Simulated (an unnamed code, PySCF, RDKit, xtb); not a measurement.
**AlPF6: which of the isomers drawn lies lowest?**

Which of a sample of isomers of AlPF6 is the most stable in the gas at 298.15 K, and what are its properties? The sample is small against all isomers, and the most stable one of this formula need not be in it. One structure proposed beforehand is put among the starts (marked given), to see whether the search confirms or beats it.

Plan: many cheap relaxations first (GFN2-xTB), then density-functional screening, relaxation at PBE0-D4/def2-SVP, vibrations (at GFN2-xTB) and a final energy. The numbers are computed, not measured.

### 1 Candidates

Isomers were drawn by moving bonds and hydrogen atoms under normal valences; this is a sample, not all of them. O–O, O–halogen and N–halogen bonds and N–N–N chains are not drawn. That gives 1 candidate.

| label | SMILES | spin |
| --- | --- | --- |
| c691 | [F][Al-]([F])([F])[P+](F)(F)F | singlet |

Candidates are built by distance geometry, with a force field where one applies, in up to four conformers (letters a to d).

### 2 Search with GFN2-xTB

All 2 starts are relaxed the same way. One of them, c691a (given structure), in full:

File start.xyz:

```xyz
8
c691a
Al     0.846080    -1.146420     0.268070
F     -0.113950    -1.772180     1.435600
F      2.178440    -0.298380     0.693830
F      0.722210    -1.720480    -1.259280
F     -0.921410     1.806920     0.948960
F     -0.152090     1.821970    -1.249970
F     -2.012150     0.544470    -0.675610
P     -0.547130     0.764100    -0.161580
```

On the command line:

```console
$ xtb start.xyz --gfn 2 --opt
```

Log, cut to the lines that bear on the results:

```text
* xtb version 6.7.1
[...]
          :  # basis functions                  44          :
[...]
          :  # electrons                        50          :
[...]
          :  Hamiltonian                  GFN2-xTB          :
[...]
          :  net charge                          0          :
          :  unpaired electrons                  0          :
[...]
   *** convergence criteria satisfied after 11 iterations ***
[...]
   *** GEOMETRY OPTIMIZATION CONVERGED AFTER 1 ITERATIONS ***
[...]
   *** convergence criteria satisfied after 3 iterations ***
[...]
         ::                     SUMMARY                     ::
         :::::::::::::::::::::::::::::::::::::::::::::::::::::
         :: total energy             -32.384018519337 Eh    ::
         :: gradient norm              0.000633061995 Eh/a0 ::
         :: HOMO-LUMO gap              6.918548826116 eV    ::
         ::.................................................::
         :: SCC energy               -32.461818228153 Eh    ::
         :: -> isotropic ES            0.130961122695 Eh    ::
         :: -> anisotropic ES          0.008595669563 Eh    ::
         :: -> anisotropic XC         -0.008106976694 Eh    ::
         :: -> dispersion             -0.005192107743 Eh    ::
         :: repulsion energy           0.077799708816 Eh    ::
         :: add. restraining           0.000000000000 Eh    ::
         :: total charge              -0.000000000000 e     ::
         :::::::::::::::::::::::::::::::::::::::::::::::::::::
[...]
        25        2.0000           -0.5129791             -13.9589 (HOMO)
        26                         -0.2587271              -7.0403 (LUMO)
[...]
     #   Z          covCN         q      C6AA      α(0)
     1  13          2.895     0.508    90.387    19.376
     2   9          0.673    -0.270    12.003     4.090
     3   9          0.672    -0.270    12.001     4.090
     4   9          0.673    -0.271    12.015     4.092
     5   9          0.740    -0.186    11.094     3.934
     6   9          0.740    -0.185    11.083     3.932
     7   9          0.740    -0.184    11.077     3.931
     8  15          3.102     0.857   127.422    20.278
[...]
     #   Z sym  total        # sym  WBO       # sym  WBO       # sym  WBO
 ---------------------------------------------------------------------------
     1  13      4.025 --     3      1.191     2      1.189     4      1.186
                             8      0.413
     2   9      1.275 --     1      1.189
     3   9      1.275 --     1      1.191
     4   9      1.273 --     1      1.186
     5   9      1.288 --     8      1.192
     6   9      1.290 --     8      1.194
     7   9      1.291 --     8      1.196
     8  15      4.059 --     7      1.196     6      1.194     5      1.192
                             1      0.413
 ---------------------------------------------------------------------------
[...]
molecular dipole:
                 x           y           z       tot (Debye)
 q only:       -0.421       0.616      -0.107
   full:       -0.369       0.538      -0.093       1.675
molecular quadrupole (traceless):
[...]
          | TOTAL ENERGY              -32.384018519337 Eh   |
          | GRADIENT NORM               0.000633061995 Eh/α |
          | HOMO-LUMO GAP               6.918548826116 eV   |
           -------------------------------------------------
[...]
```

### 3 Distinct minima at GFN2-xTB

2 of the 2 relaxations converged; 1 ended on a minimum already found. 1 distinct structure remains:

| label | start | SMILES after | spin | energy (kcal/mol) |
| --- | --- | --- | --- | --- |
| c691a | given | [F][Al-]([F])([F])[P+](F)(F)F | singlet | 0.0 |

### 4 Single points on the low minima

A choice of the minima (the low ones first, few conformers of a pattern, up to a cap) and the lowest that fell apart get a single point at r2SCAN-D4/def2-SVP on the tight-binding geometry, and one at HF/STO-3G for comparison. The lowest singlets are also tried as triplets at the same geometry (label ending in t). The first, c691a:

File input.yaml:

```yaml
crystal:
  periodic: [false, false, false]
  atoms:
    - {symbol: Al, position_ang: [0.846080, -1.146420, 0.268070]}
    - {symbol: F, position_ang: [-0.113950, -1.772180, 1.435600]}
    - {symbol: F, position_ang: [2.178440, -0.298380, 0.693830]}
    - {symbol: F, position_ang: [0.722210, -1.720480, -1.259280]}
    - {symbol: F, position_ang: [-0.921410, 1.806920, 0.948960]}
    - {symbol: F, position_ang: [-0.152090, 1.821970, -1.249970]}
    - {symbol: F, position_ang: [-2.012150, 0.544470, -0.675610]}
    - {symbol: P, position_ang: [-0.547130, 0.764100, -0.161580]}
basis:
  gaussian:
    orbitals: def2-SVP
hamiltonian:
  xc: r2scan
  dispersion: d4
scf:
  lower_state_search: "off"
output: {orbitals: {seedname: orbitals}}
```

On the command line:

```console
$ dft run input.yaml --threads 2 --pin off --max-ram 5220MiB --events-out events.jsonl --progress --plain --runs-dir runs
```

Log, cut to the lines that bear on the results:

```text
Warning: RAYON_NUM_THREADS=2 ignored (pool sized by the plan → 2); use --threads N
Functional definition: r2SCAN
  name "r2SCAN"
[...]
1288 factors; their error is unknown
[...]
mean field -32169.19248376 eV, -1182.1960187165 hartree, gradient 3.9e-6 eV, S^2 0.000000; 0 other end points of the search recorded, 0 dependent functions left out
reference -32169.19249540 eV, -1182.1960191441 hartree; 41, 41 occupied and 79, 79 virtual orbitals, 1288 factors
Total energy: -32169.24227404 eV, -1182.1978484753 hartree
Checks for a lower state left out: stability, starts, cluster_reference, orbital_swaps, neighbouring_geometries, increment
```

Wall time 2.3 s (2 threads of Arm Neoverse V2, shared host); peak memory 0.15 GiB.

Relative energies in kcal/mol, each column from its lowest structure that stays in one piece:

| label | SMILES | spin | GFN2-xTB | HF/STO-3G | r2SCAN-D4/def2-SVP |
| --- | --- | --- | --- | --- | --- |
| c691a | [F][Al-]([F])([F])[P+](F)(F)F | singlet | 0.0 | 0.0 | 0.0 |
| c691at | [F][Al-]([F])([F])[P+](F)(F)F | triplet | – | – | 145.8 |

### 5 Refinement at PBE0-D4/def2-SVP

2 candidates are relaxed at PBE0-D4/def2-SVP (chosen among the lowest in one piece, with other spins of them). The first, c691a:

Edit input.yaml of step 4 so:

```diff
@@ -15,6 +15,7 @@
 hamiltonian:
-  xc: r2scan
+  xc: pbe0
   dispersion: d4
 scf:
-  lower_state_search: "off"
-output: {orbitals: {seedname: orbitals}}
+  lower_state_search: off
+relax:
+  f_tol: 0.006
```

On the command line:

```console
$ dft run input.yaml --threads 2 --pin off --max-ram 5220MiB --events-out events.jsonl --progress --plain --runs-dir runs
```

Log, cut to the lines that bear on the results:

```text
Warning: RAYON_NUM_THREADS=2 ignored (pool sized by the plan → 2); use --threads N
[...]
Functional definition: PBE0
  name "PBE0"
[...]
1172 factors; integrals over basis functions are off by at most 3.9e-4 eV
[...]
mean field -32155.14365931 eV, -1181.6797339404 hartree, gradient 2.9e-6 eV, S^2 0.000000; 0 other end points of the search recorded, 0 dependent functions left out
[...]
reference -32155.14368777 eV, -1181.6797349865 hartree; 41, 41 occupied and 79, 79 virtual orbitals, 1172 factors
relax step   1: F+E_penalty+E_count = -32155.31634017 eV  Δ(F+E_penalty+E_count) = +0.000e0 eV  max|allowed force component| = 1.873e0 eV/Å  Δτ_max = 0.0000 Å  (14 SCF iters, accepted)
[...]
relax step   5: F+E_penalty+E_count = -32155.49111517 eV  Δ(F+E_penalty+E_count) = -2.117e-2 eV  max|allowed force component| = 4.678e-2 eV/Å  Δτ_max = 0.0507 Å  (19 SCF iters, accepted)
[...]
Total energy: -32155.49131201 eV, -1181.6925099416 hartree
Atom 0 at     0.856204    -1.162023     0.268492 Å, force    -0.005520    -0.001832     0.001844 eV/Å
Atom 1 at    -0.112218    -1.808277     1.447123 Å, force     0.001425     0.002139     0.000222 eV/Å
Atom 2 at     2.192253    -0.288930     0.712058 Å, force    -0.000224     0.000210    -0.001123 eV/Å
Atom 3 at     0.764597    -1.771024    -1.269639 Å, force     0.003151     0.001188    -0.001473 eV/Å
Atom 4 at    -0.891219     1.814527     0.998646 Å, force     0.001282    -0.001776    -0.000025 eV/Å
Atom 5 at    -0.129733     1.839774    -1.288978 Å, force     0.000348    -0.000768    -0.000416 eV/Å
Atom 6 at    -2.071602     0.546933    -0.678887 Å, force     0.002117     0.000290     0.000786 eV/Å
Atom 7 at    -0.608283     0.829020    -0.188795 Å, force    -0.002580     0.000549     0.000185 eV/Å
Dipole moment:    -0.298027     0.408800    -0.092144 e Å
Checks for a lower state left out: stability, starts, cluster_reference, orbital_swaps, neighbouring_geometries, increment
```

Wall time 13 s (2 threads of Arm Neoverse V2, shared host); peak memory 0.25 GiB.

Energy change by step (eV): 0.0000, -0.1398, -0.1536, -0.1344, -0.1748, -0.1749.

After the run. Bond lengths: Al1–F2 1.657 Å, Al1–F3 1.657 Å, Al1–F4 1.657 Å, Al1–P8 2.514 Å, F5–P8 1.569 Å, F6–P8 1.569 Å, F7–P8 1.569 Å. Some angles: F2–Al1–F3 119.1°, F2–Al1–F4 119.0°, F2–Al1–P8 95.6°, F3–Al1–F4 119.1°, F3–Al1–P8 95.8°, F4–Al1–P8 95.2°, Al1–P8–F5 117.7°, Al1–P8–F6 117.4°, Al1–P8–F7 117.2°, F5–P8–F6 100.4°.

### 6 The relaxed candidates

| label | spin | r2SCAN-D4/def2-SVP (kcal/mol) | PBE0-D4/def2-SVP, relaxed (kcal/mol) | time |
| --- | --- | --- | --- | --- |
| c691a | singlet | 0.0 | 0.0 | 13 s |
| c691at | triplet | 145.8 | 106.7 | 2.9 min |

c691a: Bond lengths: Al1–F2 1.657 Å, Al1–F3 1.657 Å, Al1–F4 1.657 Å, Al1–P8 2.514 Å, F5–P8 1.569 Å, F6–P8 1.569 Å, F7–P8 1.569 Å. Some angles: F2–Al1–F3 119.1°, F2–Al1–F4 119.0°, F2–Al1–P8 95.6°, F3–Al1–F4 119.1°, F3–Al1–P8 95.8°, F4–Al1–P8 95.2°, Al1–P8–F5 117.7°, Al1–P8–F6 117.4°, Al1–P8–F7 117.2°, F5–P8–F6 100.4°.

c691at: Bond lengths: Al1–F2 1.653 Å, Al1–F3 1.656 Å, Al1–F4 1.776 Å, Al1–P8 2.617 Å, F5–P8 1.594 Å, F6–P8 1.620 Å, F7–P8 1.589 Å. Some angles: F2–Al1–F3 122.0°, F2–Al1–F4 113.1°, F2–Al1–P8 122.7°, F3–Al1–F4 111.5°, F3–Al1–P8 112.9°, F4–Al1–P8 54.5°, Al1–P8–F5 97.3°, Al1–P8–F6 167.7°, Al1–P8–F7 83.7°, F5–P8–F6 95.0°.

### 7 Harmonic analysis of the finalists

The lowest few in one piece go on as finalists. In this search the thermal terms come from GFN2-xTB at its own nearest minimum. The first, c691a:

File start.xyz:

```xyz
8
c691a
Al     0.856204    -1.162023     0.268492
F     -0.112218    -1.808277     1.447123
F      2.192253    -0.288930     0.712058
F      0.764597    -1.771024    -1.269639
F     -0.891219     1.814527     0.998646
F     -0.129733     1.839774    -1.288978
F     -2.071602     0.546933    -0.678887
P     -0.608283     0.829020    -0.188795
```

On the command line:

```console
$ xtb start.xyz --gfn 2 --ohess tight
```

Log, cut to the lines that bear on the results:

```text
* xtb version 6.7.1
[...]
          :  # basis functions                  44          :
[...]
          :  # electrons                        50          :
[...]
          :  Hamiltonian                  GFN2-xTB          :
[...]
          :  net charge                          0          :
          :  unpaired electrons                  0          :
[...]
   *** convergence criteria satisfied after 11 iterations ***
[...]
   *** GEOMETRY OPTIMIZATION CONVERGED AFTER 7 ITERATIONS ***
[...]
   *** convergence criteria satisfied after 3 iterations ***
[...]
         ::                     SUMMARY                     ::
         :::::::::::::::::::::::::::::::::::::::::::::::::::::
         :: total energy             -32.384026691799 Eh    ::
         :: gradient norm              0.000215833083 Eh/a0 ::
         :: HOMO-LUMO gap              6.927276888715 eV    ::
         ::.................................................::
         :: SCC energy               -32.461794050665 Eh    ::
         :: -> isotropic ES            0.130962567080 Eh    ::
         :: -> anisotropic ES          0.008612292016 Eh    ::
         :: -> anisotropic XC         -0.008105716974 Eh    ::
         :: -> dispersion             -0.005191524927 Eh    ::
         :: repulsion energy           0.077767358867 Eh    ::
         :: add. restraining           0.000000000000 Eh    ::
         :: total charge              -0.000000000000 e     ::
         :::::::::::::::::::::::::::::::::::::::::::::::::::::
[...]
        25        2.0000           -0.5129780             -13.9588 (HOMO)
        26                         -0.2584052              -7.0316 (LUMO)
[...]
     #   Z          covCN         q      C6AA      α(0)
     1  13          2.895     0.508    90.388    19.376
     2   9          0.673    -0.270    12.006     4.090
     3   9          0.673    -0.270    12.005     4.090
     4   9          0.673    -0.270    12.007     4.091
     5   9          0.740    -0.185    11.086     3.932
     6   9          0.740    -0.185    11.084     3.932
     7   9          0.740    -0.185    11.084     3.932
     8  15          3.101     0.857   127.425    20.278
[...]
          | TOTAL ENERGY              -32.384026691799 Eh   |
          | TOTAL ENTHALPY            -32.356256739103 Eh   |
          | TOTAL FREE ENERGY         -32.404211363403 Eh   |
          | GRADIENT NORM               0.000215817343 Eh/α |
[...]
```

### 8 Thermal terms of the finalists

As xtb prints them, at 298.15 K, with its own treatment of low modes:

| label | SMILES | spin | lowest mode (cm⁻¹) | zero-point (kcal/mol) | G − E (kcal/mol) |
| --- | --- | --- | --- | --- | --- |
| c691a | [F][Al-]([F])([F])[P+](F)(F)F | singlet | 23 | 10.2 | -12.7 |
| c691at | [F][Al-]([F])([F])[P+](F)(F)F | triplet | 44 | 8.7 | -14.9 |

### 9 Energies at the top level

Single points at CCSD(T)/def2-SVP + MP2/def2-TZVPP - MP2/def2-SVP on the refined geometries decide the order.

c691a, CCSD(T)/def2-SVP:

File input.yaml:

```yaml
crystal:
  periodic: [false, false, false]
  atoms:
    - {symbol: Al, position_ang: [0.856204, -1.162023, 0.268492]}
    - {symbol: F, position_ang: [-0.112218, -1.808277, 1.447123]}
    - {symbol: F, position_ang: [2.192253, -0.288930, 0.712058]}
    - {symbol: F, position_ang: [0.764597, -1.771024, -1.269639]}
    - {symbol: F, position_ang: [-0.891219, 1.814527, 0.998646]}
    - {symbol: F, position_ang: [-0.129733, 1.839774, -1.288978]}
    - {symbol: F, position_ang: [-2.071602, 0.546933, -0.678887]}
    - {symbol: P, position_ang: [-0.608283, 0.829020, -0.188795]}
basis:
  gaussian: {orbitals: def2-SVP}
correlation: {method: ccsd_t, frozen_orbitals: {P: 5, Al: 5, F: 1}}
```

On the command line:

```console
$ dft run input.yaml --threads 2 --pin off --max-ram 5220MiB --events-out events.jsonl --progress --plain --runs-dir runs
```

Log, cut to the lines that bear on the results:

```text
Warning: RAYON_NUM_THREADS=2 ignored (pool sized by the plan → 2); use --threads N
Functional definition: HF
  name "HF"
[...]
1082 factors; integrals over basis functions are off by at most 6.7e-4 eV
[...]
mean field -32080.41636087 eV, -1178.9335563747 hartree, gradient 1.6e-6 eV, S^2 0.000000; 0 other end points of the search recorded, 0 dependent functions left out
16 core orbitals not correlated: weight in the atoms' cores, before any rotation towards them, 1.000 or more for the frozen orbitals, at most 0.000 for the correlated occupied ones
reference -32080.41636087 eV, -1178.9335563747 hartree; 25, 25 occupied and 79, 79 virtual orbitals, 1082 factors
second order -35.02848897 eV of doubles, -0.00000000 eV of singles
cycle   1  -34.57168618 eV  change    4.6e-1 eV  update   1.4e-1
[...]
cycle   9  -35.42967058 eV  change    3.3e-5 eV  update   2.0e-5
perturbative correction -0.57046514 eV, -0.0209642072 hartree
Total energy: -32116.41649659 eV, -1180.2565369607 hartree
```

Run time: 27 s. Hardware: 2 threads of Arm Neoverse V2, shared host; peak memory 0.7 GiB.

### 10 c691a at MP2/def2-TZVPP

File input.yaml:

```yaml
crystal:
  periodic: [false, false, false]
  atoms:
    - symbol: Al
      position_ang: [0.856204, -1.162023, 0.268492]
    - symbol: F
      position_ang: [-0.112218, -1.808277, 1.447123]
    - symbol: F
      position_ang: [2.192253, -0.288930, 0.712058]
    - symbol: F
      position_ang: [0.764597, -1.771024, -1.269639]
    - symbol: F
      position_ang: [-0.891219, 1.814527, 0.998646]
    - symbol: F
      position_ang: [-0.129733, 1.839774, -1.288978]
    - symbol: F
      position_ang: [-2.071602, 0.546933, -0.678887]
    - symbol: P
      position_ang: [-0.608283, 0.829020, -0.188795]
basis:
  gaussian:
    orbitals: def2-TZVPP
correlation:
  method: mp2
  frozen_orbitals: {P: 5, Al: 5, F: 1}
```

On the command line:

```console
$ dft run input.yaml --threads 2 --pin off --max-ram 5220MiB --events-out events.jsonl --progress --plain --runs-dir runs
```

Log:

```text
Warning: RAYON_NUM_THREADS=2 ignored (pool sized by the plan → 2); use --threads N
[... 2 set-up lines as earlier in the session ...]
  exchange = exact_x
  correlation = 0
1749 factors; integrals over basis functions are off by at most 8.4e-4 eV
mean field evaluation 1: about -32100.4248 eV, gradient 6.5e1 eV
mean field evaluation 2: about -32100.7150 eV, gradient 6.6e1 eV
mean field evaluation 4: about -32107.8793 eV, gradient 3.4e0 eV
mean field evaluation 8: about -32107.9681 eV, gradient 1.9e-1 eV
mean field evaluation 16: about -32107.9683 eV, gradient 1.3e-6 eV
mean field -32107.96825915 eV, -1179.9460699614 hartree, gradient 1.3e-6 eV, S^2 0.000000; 0 other end points of the search recorded, 0 dependent functions left out
16 core orbitals not correlated: weight in the atoms' cores, before any rotation towards them, 1.000 or more for the frozen orbitals, at most 0.000 for the correlated occupied ones
reference -32107.96825915 eV, -1179.9460699614 hartree; 25, 25 occupied and 229, 229 virtual orbitals, 1749 factors
second order -46.81393417 eV of doubles, -0.00000000 eV of singles
Total energy: -32154.78219333 eV, -1181.6664503106 hartree
```

It took 8.1 s on 2 threads of Arm Neoverse V2, shared host; peak memory 0.74 GiB.

### 11 c691at at CCSD(T)/def2-SVP

File input.yaml:

```yaml
crystal:
  periodic: [false, false, false]
  atoms:
    - {symbol: Al, position_ang: [0.713184, -1.066390, 0.680447]}
    - {symbol: F, position_ang: [-0.160357, -2.365911, 1.209837]}
    - {symbol: F, position_ang: [2.208912, -0.706285, 1.292087]}
    - {symbol: F, position_ang: [0.667502, -0.867192, -1.083967]}
    - {symbol: F, position_ang: [-0.293908, 2.004429, 0.593818]}
    - {symbol: F, position_ang: [-1.054001, 1.967806, -1.650938]}
    - {symbol: F, position_ang: [-1.706198, 0.089451, -0.447033]}
    - {symbol: P, position_ang: [-0.375133, 0.944092, -0.594230]}
basis:
  gaussian:
    orbitals: def2-SVP
magnetization:
  spin_polarized: true
  initial_magnetization: 2
correlation:
  method: ccsd_t
  frozen_orbitals: {P: 5, Al: 5, F: 1}
scf:
  omitted_lower_state_checks: [cluster_reference]
```

On the command line:

```console
$ dft run input.yaml --threads 2 --pin off --max-ram 5220MiB --events-out events.jsonl --progress --plain --runs-dir runs
```

Log, cut to the lines that bear on the results:

```text
Warning: RAYON_NUM_THREADS=2 ignored (pool sized by the plan → 2); use --threads N
[... 2 set-up lines as earlier in the session ...]
[...]
1082 factors; integrals over basis functions are off by at most 7.5e-4 eV
[...]
mean field -32075.27670048 eV, -1178.7446773391 hartree, gradient 2.3e-6 eV, S^2 2.013123; 0 other end points of the search recorded, 0 dependent functions left out
16 core orbitals not correlated: weight in the atoms' cores, before any rotation towards them, 1.000 or more for the frozen orbitals, at most 0.000 for the correlated occupied ones
reference -32075.27670048 eV, -1178.7446773391 hartree; 26, 24 occupied and 78, 80 virtual orbitals, 1082 factors
second order -34.97958167 eV of doubles, -0.00000000 eV of singles
cycle   1  -34.38287303 eV  change    6.0e-1 eV  update   1.5e-1
[...]
cycle  10  -35.31390225 eV  change   -4.2e-5 eV  update   6.2e-5
perturbative correction -0.62513630 eV, -0.0229733353 hartree
Total energy: -32111.21573903 eV, -1180.0654126455 hartree
Checks for a lower state left out: cluster_reference
```

It took 1.9 min on 2 threads of Arm Neoverse V2, shared host; peak memory 1.8 GiB.

(Part 1 of 2 ends here.)
